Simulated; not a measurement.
# BiAs (CsCl type): a single-point run

The task is a single-point run on BiAs (CsCl type). The structure is shown as the input types it.

Method: DFT, PBEsol, all-electron LAPW, scalar-relativistic.

## Step 1: The system as given

It takes space group Pm-3m (No. 221, cubic). The conventional cell has a = 3.192 Å, b = 3.192 Å, c = 3.192 Å, α = 90.00°, β = 90.00°, γ = 90.00°. Bi (site symmetry m-3m) is surrounded by 8 As at 2.76 Å. Around As (site symmetry m-3m) lie 8 Bi at 2.76 Å.

Structure file:

```xyz
2
Lattice="3.1919 0.0000 0.0000 0.0000 3.1919 0.0000 0.0000 0.0000 3.1919" Properties=species:S:1:pos:R:3 pbc="T T T"
Bi    0.0000    0.0000    0.0000
As    1.5959    1.5959    1.5959
```

## Step 2: Running it

input.yaml reads:

```yaml
crystal:
  lattice:
    - [3.1918640069, 0.0, 0.0]
    - [0.0, 3.1918640069, 0.0]
    - [0.0, 0.0, 3.1918640069]
  atoms:
    - { symbol: Bi, position: [0.0, 0.0, 0.0] }
    - { symbol: As, position: [0.5, 0.5, 0.5] }
kpoints:
  mp_grid: { grid: [12, 12, 12] }
scf:
  occupations: { method: fermi_dirac, width: 0.08 }
  mixing: { algorithm: broyden, beta: 1.5, ndim: 1, preconditioner: none }
  max_iter: 80
hamiltonian:
  xc: pbesol
  pseudopotentials: { kind: all_electron, lapw: { basis_error: 0.001 } }
output:
  forces: true
  stress: true
  eigenvalues: true
  populations: true
```

Started as:

```sh
$ dft run input.yaml --threads 1 --pin off --max-ram 2048MiB --backend cpu --events-out ev --progress --plain --runs-dir out
```

What happens when this is run?

The run ended at the input check. Its message: «invalid value for `scf.mixing.beta`: must be finite and in (0, 1]; got 1.5»

The number typed is not permitted for that setting.

The cure: set an allowed value.

The run behind this (2 atoms in its input) lasted 0.03 s of wall time on one thread of Arm Neoverse V1. The host was shared, so the time is rough. The program was a development build.
